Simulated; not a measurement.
# NaBi: the cost of one run

Program: an electronic-structure code. Level of theory: DFT PBE, scalar-relativistic, plane waves, PAW. These are calculated values, not measurements.

1 further run of the same task is left out (it didn't finish).

### Step 1. The structure to begin with

The structure is monoclinic, space group C2/c (No. 15). The conventional cell has a = 10.621 Å, b = 3.481 Å, c = 6.657 Å, α = 90.00°, β = 95.41°, γ = 90.00°. Around Na (site symmetry -1) lie 4 Bi at 3.23 to 3.31 Å and 2 Na at 3.48 Å. Bi (site symmetry 2) has 4 Na at 3.23 to 3.31 Å and 4 Bi at 3.40 to 3.48 Å as nearest neighbours.

As a file:

```xyz
4
Lattice="5.3104 -1.7407 0.0000 5.3104 1.7407 0.0000 -0.6271 0.0000 6.6271" Properties=species:S:1:pos:R:3 pbc="T T T"
Na    2.3417   -0.8703    3.3136
Na    2.6552    0.8703    0.0000
Bi    5.1537   -1.3996    1.6568
Bi    4.8401    1.3996    4.9703
```

It is the end of an earlier relaxation with the same method, from a generated guess; it is a trial structure. At a tolerance of 0.05 Å it has space group C2/c (No. 15); it has 30.63 Å³/atom, an uncorrected energy of -0.24 eV/atom over the elements.

### Step 2. Bands, states and charges

The input, input.yaml:

```yaml
crystal:
  lattice:
    - [5.3104434, -1.740697, 0.0]
    - [5.3104434, 1.740697, 0.0]
    - [-0.627129, 0.0, 6.6271229]
  atoms:
    - { symbol: Na, position: [0.5, 0.0, 0.5] }
    - { symbol: Na, position: [0.0, 0.5, 0.0] }
    - { symbol: Bi, position: [0.902032, 0.097968, 0.25] }
    - { symbol: Bi, position: [0.097968, 0.902032, 0.75] }
basis:
  ecutwfc: 420
kpoints:
  mp_grid: { grid: [14, 14, 8] }
  band_path:
    path:
      - [[0.0, 0.0, 0.0], [-0.2771017, 0.2771017, 0.0]]
      - [[-0.7228983, -0.2771017, 0.0], [-0.5, -0.5, 0.0], [0.0, 0.0, 0.0], [-0.5, -0.5, 0.5], [-0.72697203, -0.27302797, 0.5]]
      - [[-0.27302797, 0.27302797, 0.5], [0.0, 0.0, 0.5], [0.0, 0.0, 0.0]]
      - [[-0.5, 0.0, 0.5], [0.0, 0.0, 0.0], [-0.5, 0.0, 0.0]]
    npoints: 14
hamiltonian:
  xc: pbe
scf:
  occupations: { method: gaussian, width: 0.1 }
  n_extra_bands: 10
output:
  forces: true
  stress: true
  eigenvalues: true
  populations: true
  dos: { projected: true, de: 0.02, nscf_kmesh: { grid: [17, 17, 10] } }
  bader: true
```

Run with:

```bash
$ dft run input.yaml --threads 1 --pin off --max-ram 3072MiB --backend cpu --events-out ev --progress --plain --runs-dir out
```

**Question.** How long does this run take on 1 thread of Arm Neoverse V2, shared host, and how much memory does it need?

About 3.5 min, with a peak of 2.1 GiB.
